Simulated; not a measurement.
# C3H6ClN: energies of removing a hydrogen in Python

The task is energies of removing a hydrogen, for C3H6ClN. SMILES: CC=C(N)Cl.

All numbers are computed with an electronic-structure code, driven from Python. Level of theory: r2SCAN+D3(BJ)/6-31G*.

## Step 1: The system

Bond lengths: C1–C2 1.500 Å, C2–C3 1.318 Å, C3–N4 1.410 Å, C3–Cl5 1.732 Å, C1–H6 1.159 Å, C1–H7 1.062 Å, C1–H8 1.049 Å, C2–H9 1.126 Å, N4–H10 0.945 Å, N4–H11 1.042 Å. Angles (14 of 15 angles, heavy atoms first): C1–C2–C3 124.5°, C2–C3–N4 132.2°, C2–C3–Cl5 121.2°, N4–C3–Cl5 106.3°, C1–C2–H9 117.2°, C3–C2–H9 118.3°, C2–C1–H6 104.8°, C2–C1–H7 113.6°, C2–C1–H8 109.1°, C3–N4–H10 113.5°, C3–N4–H11 107.5°, H6–C1–H7 107.8°, H6–C1–H8 108.1°, H7–C1–H8 112.9°.

The script holds or builds the structure itself.

## Step 2: Script

Contents of c3h6cln.py:

```python
'''Cost of removing each kind of hydrogen from C3H6ClN, fragments frozen.'''

import dft as az


def energy_of(molecule, charge=0, unpaired=0):
    calc = molecule.calculation().basis(gaussian='6-31G*').functional('r2scan', dispersion='d3bj')
    if charge:
        calc = calc.charge(charge)
    if unpaired:
        calc = calc.spin('collinear', total=unpaired)
    return calc.run(threads=1, backend='cpu').report['free_energy_ev']

def without(molecule, index):
    rest = az.Crystal.molecule()
    for i, site in enumerate(molecule.cartesian_sites):
        if i != index:
            rest = rest.atom(site.symbol, site.position_ang)
    return rest

geometry_ang = [
    ('C', [-1.2442, -0.8118, 0.324]),
    ('C', [-0.4818, 0.4683, 0.4946]),
    ('C', [0.6378, 0.7605, -0.1372]),
    ('N', [1.4508, 0.017, -1.0171]),
    ('Cl', [1.4868, 2.2375, 0.176]),
    ('H', [-2.305, -0.483, -0.0079]),
    ('H', [-0.8492, -1.4449, -0.4318]),
    ('H', [-1.3266, -1.2899, 1.2545]),
    ('H', [-0.8883, 1.2143, 1.2341]),
    ('H', [2.3621, 0.2658, -0.9891]),
    ('H', [1.223, -0.9908, -0.8796]),
]
c3h6cln = az.Crystal.molecule()
for symbol, xyz in geometry_ang:
    c3h6cln = c3h6cln.atom(symbol, xyz)

whole = energy_of(c3h6cln, 0)
hydrogen = energy_of(az.Crystal.molecule().atom('H', (0, 0, 0)), 0, 1)
print(f'E(molecule) = {whole:.5f} eV, E(H) = {hydrogen:.5f} eV')
for index in [7, 8, 10]:
    radical = energy_of(without(c3h6cln, index), 0, 1)
    print(f'H{index}: homolysis {23.060548 * (radical + hydrogen - whole):.1f} kcal/mol')
```

## Step 3: Running it

Run with:

```console
$ python c3h6cln.py
```

Standard output:

```text
DeckWarning: the engine holds no damping parameters fitted to this dispersion correction and functional, so the run takes those fitted to r2scan beside the three-body term, which d3bj leaves out (hamiltonian.dispersion, under Limitations)
E(molecule) = -17216.28673 eV, E(H) = -13.55744 eV
H7: homolysis 103.2 kcal/mol
H8: homolysis 115.6 kcal/mol
H10: homolysis 95.1 kcal/mol
```

(Warnings from the package without file and line.)

It took 22 s on 1 thread of Intel Xeon Platinum 8488C (Sapphire Rapids), shared host; peak memory 0.26 GiB.

## Step 4: What the script built

Run 5 starts from these 10 atoms:

```xyz
10

C    -1.244   -0.812    0.324
C    -0.482    0.468    0.495
C     0.638    0.760   -0.137
N     1.451    0.017   -1.017
Cl    1.487    2.237    0.176
H    -2.305   -0.483   -0.008
H    -0.849   -1.445   -0.432
H    -1.327   -1.290    1.254
H    -0.888    1.214    1.234
H     2.362    0.266   -0.989
```

Lines on the test bed's own set-up are left out of the output.

## Step 5: The engine's runs

One row for each of the 5 runs:

| run | system | unpaired or total moment | energy (eV) | <S²> | SCF cycles | CPU time (s) |
| --- | --- | --- | --- | --- | --- | --- |
| 1 | C3H6ClN | not set | -17216.2867 | 0.00 | 19 | 3.1 |
| 2 | H | 1 | -13.5574 | 0.75 | 7 | 0.15 |
| 3 | C3H5ClN | 1 | -17198.2533 | 0.77 | 23 | 5.8 |
| 4 | C3H5ClN | 1 | -17197.7176 | 0.77 | 30 | 7.2 |
| 5 | C3H5ClN | 1 | -17198.6070 | 0.79 | 24 | 5.5 |

Totals carry meaning only in balanced differences at one level of theory.

## Step 6: Summary of results

```
                                              quantity                                value
weakest bond to hydrogen among those tried (homolysis)  H10 (counted from 0), 95.1 kcal/mol
                                         runs compared                                    5
```

**Reading.** The fragments aren't relaxed and zero-point energy is left out, so these aren't bond dissociation enthalpies. All 5 runs converged, in 7 to 30 cycles. What to keep in mind:
- The geometry is a force-field or estimated start, not a minimum of this method, and the basis set is short of its limit. All parts are taken at fixed geometry, without zero-point energy.
- A dispersion term here runs with damping parameters fitted for another variant or functional.
